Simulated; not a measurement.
# HgSb3: candidate structures, part 4 of 4

Aim: relax 2 candidate structures of HgSb3 by the same steps and rank them by energy.

DFT PBE, scalar-relativistic, plane waves, PAW. The steps go on from the part before.

**7. Relaxing cell and atoms (candidate B)**

The input, input.yaml:

```yaml
crystal:
  lattice:
    - [5.5072106051, 0.0, 0.0]
    - [-2.7536053026, 4.769384288, 0.0]
    - [0.0, 0.0, 5.5095518156]
  atoms:
    - { symbol: Hg, position: [0.0, 0.0, 0.0] }
    - { symbol: Sb, position: [0.0, 0.0, 0.5] }
    - { symbol: Sb, position: [0.3333333333, 0.6666666667, 0.0] }
    - { symbol: Sb, position: [0.6666666667, 0.3333333333, 0.0] }
basis:
  ecutwfc: 420
kpoints:
  mp_grid: { grid: [12, 12, 8] }
hamiltonian:
  xc: pbe
scf:
  occupations: { method: gaussian, width: 0.1 }
output:
  forces: true
  stress: true
  eigenvalues: true
  write_density: true
  write_potential: true
  elf: true
  volumetric_format: npy
relax:
  adjacent_minimum: "off"
  f_tol: 0.01
  max_steps: 80
  cell: { stress_tol: 0.05 }
```

The run is started by

```console
$ dft run input.yaml --threads 1 --pin off --max-ram 2560MiB --backend cpu --events-out ev --progress --plain --runs-dir out
```

The log of the run:

```text
Warning: RAYON_NUM_THREADS=1 ignored (pool sized by the plan → 1); use --threads N
Engine: dft, aarch64-unknown-linux-gnu
Pseudopotentials: kind: paw
Pseudopotential: Hg, paw, valence charge 20, recommended cutoff 420 eV (normal), Hg.paw
Pseudopotential: Sb, paw, valence charge 15, recommended cutoff 420 eV (normal), Sb.paw
Functional definition: PBE
  parameter kappa = 0.804
  parameter beta = 0.06672455060314922
  exchange = pbe_x(kappa = kappa, mu = beta*pi^2/3)
  correlation = pbe_c(beta = beta)
Crystal: 4 atoms, lattice volume = 144.714 Å³
Basis set: ecut = 420 eV, 2761 PW (Γ), exchange–correlation on 80×80×80 points (8 copies of the dense FFT grid, shifted against one another)
Bands: 39, of which v1, the nominal top of the filled ones, is band 33 counted from 1 (32 counted from 0)
Symmetry: 24 space group operations
Space group: P6/mmm (ITA 191), of the structure as read, at distance tolerance 5.3e-5 Å
k-points: 95 of 1152
Non-local potential: Hg, projectors of the file, l = 0: 3, l = 1: 2, l = 2: 2, l = 3: 1
Non-local potential: Sb, projectors of the file, l = 0: 2, l = 1: 2, l = 2: 2, l = 3: 2
PAW form: soft (Blöchl's): semilocal exchange-correlation on the pseudo side does not see the compensation charge
PAW one-centre angular grid: Hg, 590 points (default); XC on 64 Gauss nodes
PAW one-centre angular grid: Sb, 590 points (default); XC on 64 Gauss nodes
Initial density: superposition of atomic densities (neutral atoms: chi_scale 0, normalization atom), corrected by the library's trained network
Initial wavefunctions: pseudopotential atomic-orbital guess
Functional: x = pbe(κ = 0.804, μ = 0.2195149727645171), c = pbe(β = 0.06672455060314922)
SCF iter   1: F=—  HF=-33264.101945 eV  |F-HF|=—  |Δ(HF+E_count)|=         —  Δρ=1.75e-3  dr2=1.01e-2  ethr=1.77e-3  ⟨swp⟩=7.3  Hψ=15267  notcnv=0
preconditioner: auto → LDOS  [metal: Δε(μ)=0.020 eV  Ē_g=8.279 eV  σ=0.100 eV  W_gap=0.11  n_scr=28 (ndim 8)  ℏωp=16.0 eV  f_vac=0.106  D(μ)=3.97/eV (n_scr^D=20)  β→1.0]
SCF iter   2: F=—  HF=-33264.102558 eV  |F-HF|=—  |Δ(HF+E_count)|=   6.13e-4  Δρ=8.82e-4  dr2=9.20e-4  ethr=1.56e-5  ⟨swp⟩=2.0  Hψ=5752  notcnv=0
SCF iter   3: F=—  HF=-33264.102444 eV  |F-HF|=—  |Δ(HF+E_count)|=   1.13e-4  Δρ=3.62e-4  dr2=1.80e-4  ethr=1.42e-6  ⟨swp⟩=2.0  Hψ=6686  notcnv=0  defer=2
SCF iter   4: F=—  HF=-33264.102402 eV  |F-HF|=—  |Δ(HF+E_count)|=   4.28e-5  Δρ=6.05e-5  dr2=8.46e-6  ethr=2.77e-7  ⟨swp⟩=2.0  Hψ=6214  notcnv=0  defer=1
SCF iter   5: F=—  HF=-33264.102414 eV  |F-HF|=—  |Δ(HF+E_count)|=   1.24e-5  Δρ=1.73e-5  dr2=6.34e-7  ethr=1.30e-8  ⟨swp⟩=2.0  Hψ=4877  notcnv=0  defer=1
SCF iter   6: F=-33264.102414 eV  HF=-33264.102414 eV  |F-HF|=5.67e-8  |Δ(HF+E_count)|=   2.94e-7  Δρ=6.60e-6  dr2=9.03e-8  ethr=1.54e-10  ⟨swp⟩=13.7  Hψ=27582  notcnv=0
SCF 1 converged in 6 iterations: F = -33264.102414 eV  dr2 = 9.03e-8
relax step   1: F+E_penalty+E_count = -33264.10241437 eV  Δ(F+E_penalty+E_count) = +0.000e0 eV  max|allowed force component| = 7.170e-17 eV/Å  Δτ_max = 0.0000 Å  P = +0.014 GPa  Ω = 144.714 Å³  (6 SCF iters, dr2 threshold 1.00e-7 eV, accepted)
Crystal: 4 atoms, lattice volume = 144.799 Å³
Basis set: ecut = 420 eV, 2797 PW (Γ), exchange–correlation on 80×80×80 points (8 copies of the dense FFT grid, shifted against one another)
Initial density: handed on by an earlier stage of this run
Initial wavefunctions: those handed on with the density
iter 1 solved again at ethr=9.39e-7 eV; its pass at ethr=3.10e-3 eV (dr2=6.10e-4 eV) is discarded
SCF iter   1: F=—  HF=-33264.110920 eV  |F-HF|=—  |Δ(HF+E_count)|=         —  Δρ=3.97e-4  dr2=5.44e-4  ethr=9.39e-7  ⟨swp⟩=3.0  Hψ=20317  notcnv=0
preconditioner: auto → LDOS  [metal: Δε(μ)=0.012 eV  Ē_g=8.278 eV  σ=0.100 eV  W_gap=0.07  n_scr=28 (ndim 8)  ℏωp=16.0 eV  f_vac=0.107  D(μ)=3.88/eV (n_scr^D=20)  β→1.0]
SCF iter   2: F=—  HF=-33264.110849 eV  |F-HF|=—  |Δ(HF+E_count)|=   7.11e-5  Δρ=1.34e-4  dr2=1.98e-5  ethr=8.37e-7  ⟨swp⟩=2.0  Hψ=4844  notcnv=0
SCF iter   3: F=—  HF=-33264.110851 eV  |F-HF|=—  |Δ(HF+E_count)|=   1.99e-6  Δρ=7.83e-5  dr2=7.77e-6  ethr=3.04e-8  ⟨swp⟩=2.0  Hψ=6814  notcnv=0
SCF iter   4: F=—  HF=-33264.110849 eV  |F-HF|=—  |Δ(HF+E_count)|=   2.15e-6  Δρ=2.60e-5  dr2=1.03e-6  ethr=1.20e-8  ⟨swp⟩=2.0  Hψ=6179  notcnv=0
SCF iter   5: F=-33264.110848 eV  HF=-33264.110848 eV  |F-HF|=3.90e-8  |Δ(HF+E_count)|=   2.72e-7  Δρ=6.40e-6  dr2=5.18e-8  ethr=6.15e-10  ⟨swp⟩=11.0  Hψ=25725  notcnv=0
SCF 2 converged in 5 iterations: F = -33264.110848 eV  dr2 = 5.18e-8
relax step   2: F+E_penalty+E_count = -33264.11084821 eV  Δ(F+E_penalty+E_count) = -8.434e-3 eV  max|allowed force component| = 9.946e-17 eV/Å  Δτ_max = 0.0000 Å  P = +0.021 GPa  Ω = 144.799 Å³  energy of the carried Pulay correction = -3.723e-5 eV  (5 SCF iters, dr2 threshold 4.00e-7 eV, accepted)
Crystal: 4 atoms, lattice volume = 144.926 Å³
iter 1 solved again at ethr=5.29e-8 eV; its pass at ethr=3.10e-3 eV (dr2=3.44e-5 eV) is discarded
SCF iter   1: F=—  HF=-33264.110993 eV  |F-HF|=—  |Δ(HF+E_count)|=         —  Δρ=7.61e-5  dr2=1.80e-5  ethr=5.29e-8  ⟨swp⟩=3.0  Hψ=18602  notcnv=0
preconditioner: auto → LDOS  [metal: Δε(μ)=0.017 eV  Ē_g=8.273 eV  σ=0.100 eV  W_gap=0.09  n_scr=28 (ndim 8)  ℏωp=16.0 eV  f_vac=0.108  D(μ)=3.88/eV (n_scr^D=20)  β→1.0]
SCF iter   2: F=—  HF=-33264.110992 eV  |F-HF|=—  |Δ(HF+E_count)|=   6.40e-7  Δρ=4.10e-5  dr2=2.05e-6  ethr=2.78e-8  ⟨swp⟩=2.0  Hψ=6702  notcnv=0
SCF iter   3: F=—  HF=-33264.110992 eV  |F-HF|=—  |Δ(HF+E_count)|=   3.95e-7  Δρ=1.68e-5  dr2=3.66e-7  ethr=3.16e-9  ⟨swp⟩=2.0  Hψ=6764  notcnv=0
SCF iter   4: F=-33264.110992 eV  HF=-33264.110992 eV  |F-HF|=1.65e-8  |Δ(HF+E_count)|=   1.06e-7  Δρ=3.74e-6  dr2=2.18e-8  ethr=9.42e-11  ⟨swp⟩=7.9  Hψ=25671  notcnv=0
SCF 3 converged in 4 iterations: F = -33264.110992 eV  dr2 = 2.18e-8
relax step   3: F+E_penalty+E_count = -33264.11099168 eV  Δ(F+E_penalty+E_count) = -1.435e-4 eV  max|allowed force component| = 1.758e-16 eV/Å  Δτ_max = 0.0000 Å  P = -0.003 GPa  Ω = 144.926 Å³  energy of the carried Pulay correction = -6.389e-5 eV  (4 SCF iters, dr2 threshold 6.12e-8 eV, accepted)
Initial wavefunctions: pseudopotential atomic-orbital guess (no wavefunctions were taken with the density)
iter 1 solved again at ethr=4.43e-7 eV; its pass at ethr=3.10e-3 eV (dr2=2.88e-4 eV) is discarded
SCF iter   1: F=—  HF=-33264.110714 eV  |F-HF|=—  |Δ(HF+E_count)|=         —  Δρ=8.61e-5  dr2=2.94e-7  ethr=4.43e-7  ⟨swp⟩=3.0  Hψ=23908  notcnv=0
eigensolver tolerance schedule: the retry pair's looser diagonalisation over-reported the residual by 979.80 of it (diagonalisation noise at 0.16 of the residual, at the tolerance the schedule requests for it); recorded, not acted on — ethr = c·dr2/N_el stays at c = 1.0e-1
preconditioner: auto → LDOS  [metal: Δε(μ)=0.018 eV  Ē_g=8.272 eV  σ=0.100 eV  W_gap=0.10  n_scr=28 (ndim 8)  ℏωp=16.0 eV  f_vac=0.107  D(μ)=3.88/eV (n_scr^D=20)  β→1.0]
SCF iter   2: F=—  HF=-33264.111038 eV  |F-HF|=—  |Δ(HF+E_count)|=   3.24e-4  Δρ=2.37e-6  dr2=1.25e-8  ethr=4.52e-10  ⟨swp⟩=2.3  Hψ=6855  notcnv=0
SCF iter   3: F=—  HF=-33264.111038 eV  |F-HF|=—  |Δ(HF+E_count)|=   3.62e-9  Δρ=9.98e-7  dr2=2.06e-9  ethr=1.93e-11  ⟨swp⟩=2.0  Hψ=6729  notcnv=0
SCF iter   4: F=—  HF=-33264.111038 eV  |F-HF|=—  |Δ(HF+E_count)|=  6.18e-10  Δρ=7.37e-7  dr2=8.23e-10  ethr=3.16e-12  ⟨swp⟩=2.0  Hψ=6810  notcnv=0
SCF iter   5: F=—  HF=-33264.111038 eV  |F-HF|=—  |Δ(HF+E_count)|=  1.82e-10  Δρ=1.53e-7  dr2=6.43e-11  ethr=1.27e-12  ⟨swp⟩=2.1  Hψ=6732  notcnv=0
SCF iter   6: F=-33264.111038 eV  HF=-33264.111038 eV  |F-HF|=0.00e0  |Δ(HF+E_count)|=  7.28e-12  Δρ=5.56e-8  dr2=4.32e-12  ethr=1.00e-12  ⟨swp⟩=7.3  Hψ=17383  notcnv=0
SCF 4 converged in 6 iterations: F = -33264.111038 eV  dr2 = 4.32e-12
relax step   4: F+E_penalty+E_count = -33264.11103804 eV  Δ(F+E_penalty+E_count) = -4.636e-5 eV  max|allowed force component| = 1.480e-16 eV/Å  Δτ_max = 0.0000 Å  P = -0.004 GPa  Ω = 144.926 Å³  stress off target by 6.87e-3 GPa  SCF on the basis re-selected at this cell (its energy is not comparable with the rows above)  (6 SCF iters)
basis re-selected at this cell: Δ(F+E_penalty+E_count) = -4.636e-5 eV, ΔP = -0.001 GPa vs the last step (what re-selecting the basis moved, of the pressure what is left beyond the Pulay correction that the steps carried, after the strain that the cell walked since its last selection, with what the two solves' SCF thresholds leave and, on support functions, any second-order correction that the steps lacked; it is no measure of the basis error at this ecutwfc). This SCF's stress stands 6.87e-3 GPa from its target on what of the cell is left free (relax.cell.stress_tol is 5.00e-2 GPa) and its largest allowed force component is 1.48e-16 eV/Å (relax.f_tol is 1.00e-2 eV/Å): within both
SCF converged after 6 iterations
Free energy (F): -33264.111038 eV
Harris-Foulkes:  -33264.111038 eV  (|F-HF|=0.00e0)
Internal energy: -33264.091643 eV  (E = F + TS)
E sigma→0 (E₀):  -33264.101340 eV
Entropy (-TS):   -0.019395 eV (-4.849 meV/atom)
Fermi energy:    7.494416 eV
--- Per-component energies (eV) ---
  E_band       = -1148.387971
  E_kinetic    = 1220.175045
  E_local      = -9589.673104  (includes V_loc(G=0)·N_el)
  E_nonlocal   = 1155.141828
  E_hartree    = 4265.997914
  E_xc         = -633.142721
  E_vxc        = -547.347003  (∫ρ·V_xc dr)
  E_paw        = -23666.862274  (= ΣΔE_a)
  E_vpaw       = -1918.681607  (= ΣTr[D̂ρ^β])
  E_aug_tail   = 0.000918  (compensation charges beyond the density's cutoff)
  E_ewald      = -6015.729249
  E_smearing   = -0.019395  (= −TS)
  E_closure    = 0.000000  (closes the sum)
  Σ components = -33264.111038   (vs F -33264.111038, Δ=0.00e0)
--- Forces (eV/Å), atoms counted from 1 ---
  atom   1  Hg    -0.00000000     0.00000000     0.00000000
  atom   2  Sb     0.00000000    -0.00000000     0.00000000
  atom   3  Sb    -0.00000000    -0.00000000    -0.00000000
  atom   4  Sb     0.00000000     0.00000000     0.00000000
  max |Σ_I F_I| component: 2.78e-17 eV/Å
--- Stress (GPa, compression-positive) ---
       -0.006872      -0.000000      -0.000000
       -0.000000      -0.006872      -0.000000
       -0.000000      -0.000000       0.000539
  P = ⅓ Tr σ = -0.0044 GPa (-0.044 kbar)
--- Band table (eV; the first three rows and the last of 95) ---
  k-point 0: bands = ["-107.7491", "-56.2344", "-56.1739", "-56.1739", "-21.6952", "-21.6952", "-21.6628", "-21.6512", "-21.6512", "-21.6506", "-21.6506", "-21.6245", "-21.6245", "-21.6063", "-21.4928", "-21.4573", "-21.4573", "-21.4322", "-21.4322", "-3.6834", "-1.9857", "0.0618", "0.0618", "0.3316", "0.3316", "0.7010", "1.4864", "4.1299", "5.4505", "5.4505", "5.7561", "5.7561", "5.8267", "7.5518", "8.7741", "8.7741", "8.8995", "11.4678", "13.9893"]
  k-point 1: bands = ["-107.7491", "-56.2344", "-56.1739", "-56.1739", "-21.6952", "-21.6952", "-21.6628", "-21.6512", "-21.6512", "-21.6507", "-21.6507", "-21.6245", "-21.6245", "-21.6062", "-21.4920", "-21.4573", "-21.4573", "-21.4321", "-21.4321", "-3.6545", "-1.9395", "0.0621", "0.0621", "0.3227", "0.3227", "0.7049", "1.2270", "4.0474", "5.4579", "5.4579", "5.8364", "5.8364", "5.9597", "7.7792", "8.6249", "8.6249", "8.8342", "11.8399", "13.3440"]
  k-point 2: bands = ["-107.7491", "-56.2344", "-56.1739", "-56.1739", "-21.6952", "-21.6952", "-21.6628", "-21.6512", "-21.6512", "-21.6507", "-21.6507", "-21.6245", "-21.6245", "-21.6062", "-21.4900", "-21.4571", "-21.4571", "-21.4321", "-21.4321", "-3.5838", "-1.7957", "0.0628", "0.0628", "0.3015", "0.3015", "0.6248", "0.7144", "3.9709", "5.4759", "5.4759", "5.9153", "6.0621", "6.0621", "8.2482", "8.2482", "8.6857", "8.6961", "12.7260", "12.7260"]
  k-point 94: bands = ["-107.7491", "-56.2345", "-56.1739", "-56.1739", "-21.7265", "-21.6897", "-21.6897", "-21.6541", "-21.6379", "-21.6379", "-21.6216", "-21.6190", "-21.6175", "-21.6175", "-21.4872", "-21.4571", "-21.4571", "-21.4321", "-21.4321", "-1.8739", "-1.8739", "-1.2433", "-0.3363", "0.2356", "0.2356", "0.4830", "0.4830", "0.8035", "5.6261", "5.6261", "6.8228", "7.1406", "7.1406", "8.6472", "8.6472", "11.3681", "11.7911", "11.8580", "13.7009"]
--- Relaxed structure (3 steps of the walk, 3 accepted, 1 SCFs on fresh bases) ---
  F+E_penalty+E_count = -33264.11103804 eV   max|allowed force component| = 1.480e-16 eV/Å   (the final SCF, on the basis selected at the relaxed cell)
  cell:  # Å, volume = 144.9263 Å³
    - [5.475003948626773, 2.869884153398794e-11, 1.2707592080218187e-44]
    - [-2.7375019743382403, 4.741492505316548, 2.099490709580632e-33]
    - [0.0, 2.4253136573487633e-33, 5.582743727122917]
  atoms:
    - { symbol: Hg, position: [-3.369377970082087e-35, 1.5668708932815247e-35, -1.0295115178936058e-84] }
    - { symbol: Sb, position: [-4.3457935651555153e-35, 1.945443726558577e-35, 0.5] }
    - { symbol: Sb, position: [0.33333333333333337, 0.6666666666666667, -4.276423536147513e-50] }
    - { symbol: Sb, position: [0.6666666666666667, 0.3333333333333333, -2.1382117680737565e-50] }
```

It took 2.3 min on 1 thread of Arm Neoverse V1, shared host; peak memory 0.65 GiB.

Step by step:

```csv
step,E - E(step 1) (eV/cell),largest force component (eV/Å),pressure (GPa),volume (Å³)
1,0.0000,0.0000,0.01,144.71
2,-0.0084,0.0000,0.02,144.80
3,-0.0086,0.0000,0.00,144.93
4,-0.0086,0.0000,0.00,144.93
```

Step 1 is the start. Step 4 repeats the geometry before it on a plane-wave basis chosen anew for that cell, so its energy need not be comparable with the rows above.

|  | before | after | change |
| --- | --- | --- | --- |
| a (Å) | 5.507 | 5.475 | -0.6 % |
| b (Å) | 5.507 | 5.475 | -0.6 % |
| c (Å) | 5.510 | 5.583 | +1.3 % |
| volume (Å³/atom) | 36.18 | 36.23 | +0.1 % |
| shortest distance (Å) | 2.755 | 2.791 | +1.3 % |
| space group (0.01 Å) | P6/mmm | P6/mmm | same |

The run keeps the 24 symmetry operations of the start, so it could not have lowered the symmetry.

Density in a lattice plane of the grid's cell (edges 5.48 and 5.48 Å, at 1.000 of the third edge), which holds Hg and Sb.

Values in e/Å³, 12 rows by 12 columns:
```
 9.25  2.78  0.39  0.17  0.22  0.33  0.33  0.22  0.17  0.35  2.56  8.91
 1.46  0.39  0.20  0.31  0.76  1.23  0.71  0.30  0.19  0.35  1.29  2.56
 0.21  0.17  0.31  1.16  6.75  6.75  1.16  0.31  0.17  0.21  0.35  0.35
 0.14  0.22  0.76  6.75 20.88  7.26  0.71  0.22  0.14  0.17  0.19  0.17
 0.19  0.33  1.23  6.75  7.26  1.42  0.33  0.19  0.22  0.31  0.30  0.22
 0.22  0.33  0.71  1.16  0.71  0.33  0.22  0.33  0.71  1.16  0.71  0.33
 0.19  0.22  0.30  0.31  0.22  0.19  0.33  1.42  7.26  6.75  1.23  0.33
 0.14  0.17  0.19  0.17  0.14  0.22  0.71  7.26 20.88  6.75  0.76  0.22
 0.21  0.35  0.35  0.21  0.17  0.31  1.16  6.75  6.75  1.16  0.31  0.17
 1.46  2.56  1.29  0.35  0.19  0.30  0.71  1.23  0.76  0.31  0.20  0.39
 9.25  8.91  2.56  0.35  0.17  0.22  0.33  0.33  0.22  0.17  0.39  2.78
17.48  9.25  1.46  0.21  0.14  0.19  0.22  0.19  0.14  0.21  1.46  9.25
```
Columns run along the first of these edges and rows up along the second, over one cell in 12 and 12 even steps from the bottom left corner. Atoms in the plane (fractional): Hg at (1.00, 0.00), Sb at (0.33, 0.67), Sb at (0.67, 0.33).

ELF in the same plane.

Ten even steps from '0' (0.00) to '9' (0.80):
```
876543234555554322345678
665432345555555422345666
543323444444444432345555
332334443223444432334444
222444410001444422233333
234443100002444322222222
345442000013454333333333
455431000134554444444444
555442112345555554444555
555444444455555444444455
555544445555554321124455
444444444445543100013455
333333333345431000024454
222222222344420000134443
233333222444410001444422
344443323444432234443323
555554323444444444432334
666654322455555554323456
887654322345555543234567
986643222345554322234668
```
Columns run along the first of these edges and rows up along the second, over one cell in 24 and 20 even steps from the bottom left corner. Atoms in the plane (fractional): Hg at (1.00, 0.00), Sb at (0.33, 0.67), Sb at (0.67, 0.33).

Both are smooth fields of the valence electrons: close to the nuclei they are not physical.

The highest ELF values outside the cores: 0.65 beside Sb, off the lines to its neighbours, 1.4 Å from Sb; 0.47 on the Sb–Sb line, 1.4 Å from Sb.

**8. Variant: mp_grid.grid [4, 4, 3]**

The input, input.yaml:

```yaml
crystal:
  lattice:
    - [5.4750039486, 0.0, 0.0]
    - [-2.7375019743, 4.7414925053, 0.0]
    - [0.0, 0.0, 5.5827437271]
  atoms:
    - { symbol: Hg, position: [0.0, 0.0, 0.0] }
    - { symbol: Sb, position: [0.0, 0.0, 0.5] }
    - { symbol: Sb, position: [0.3333333333, 0.6666666667, 0.0] }
    - { symbol: Sb, position: [0.6666666667, 0.3333333333, 0.0] }
basis:
  ecutwfc: 420
kpoints:
  mp_grid: { grid: [4, 4, 3] }
hamiltonian:
  xc: pbe
scf:
  occupations: { method: gaussian, width: 0.1 }
output:
  forces: true
  eigenvalues: true
  stress: true
```

The run is started by

```console
$ dft run input.yaml --threads 1 --pin off --max-ram 2560MiB --backend cpu --events-out ev --progress --plain --runs-dir out
```

The log of the run, shortened:

```text
Warning: RAYON_NUM_THREADS=1 ignored (pool sized by the plan → 1); use --threads N
[...]
Pseudopotentials: kind: paw
Pseudopotential: Hg, paw, valence charge 20, recommended cutoff 420 eV (normal), Hg.paw
Pseudopotential: Sb, paw, valence charge 15, recommended cutoff 420 eV (normal), Sb.paw
Functional definition: PBE
[...]
Crystal: 4 atoms, lattice volume = 144.926 Å³
[...]
--- Forces (eV/Å), atoms counted from 1 ---
  atom   1  Hg     0.00000000     0.00000000     0.00000000
  atom   2  Sb     0.00000000     0.00000000     0.00000000
  atom   3  Sb     0.00000000     0.00000000     0.00000000
  atom   4  Sb     0.00000000     0.00000000     0.00000000
[...]
--- Stress (GPa, compression-positive) ---
        0.308872       0.000000       0.000000
        0.000000       0.308872       0.000000
        0.000000       0.000000      -1.100497
  P = ⅓ Tr σ = -0.1609 GPa (-1.609 kbar)
--- Band table (eV; the first three rows and the last of 8) ---
[...]
```

Run time: 2.9 s. Hardware: 1 thread of Arm Neoverse V1, shared host; peak memory 0.38 GiB.

```csv
run,ending,energy change,pressure (GPa),gap (eV),force (eV/Å),cycles,time
step 7,converged,0,0.0,0.00,0.00,-,2.3 min
variant,converged,-53.0 meV/atom,-0.2,0.00,0.00,6,2.9 s
```

Changing the k-point mesh moves the energy by -53.0 meV/atom. Sampling errors of the energy have no fixed sign. These settings are too coarse to quote as the system's properties.

**9. Ranking**

The summary covers parts 1 to 4. Changes of volume or cell count from the first structure of part 1.

Formation energies count from the elements, computed with the same settings in runs not shown here.

```
candidate                                 start  space group at the end  atoms  volume (Å³/atom)  energy above the lowest (meV/atom)  gap on the mesh (eV)  formation energy (eV/atom)
        A  TiAl3 (D0_22) type (I4/mmm, No. 139)                   Fm-3m      4             26.98                                 0.0                  0.00                      +0.224
        B      anti-Li3N type (P6/mmm, No. 191)                  P6/mmm      4             36.23                               477.1                  0.00                      +0.701
```

What this shows: The lowest is A, in Fm-3m; B follows 477 meV/atom higher. Other structures, not tried here, may lie lower. Candidate A ended in another space group than at the start: I4/mmm to Fm-3m. The lowest formation energy here, +0.22 eV/atom, is positive, so the elements lie lower than the structures tried; another structure of the compound can lie lower. The runs treat Hg, Sb without spin-orbit coupling.
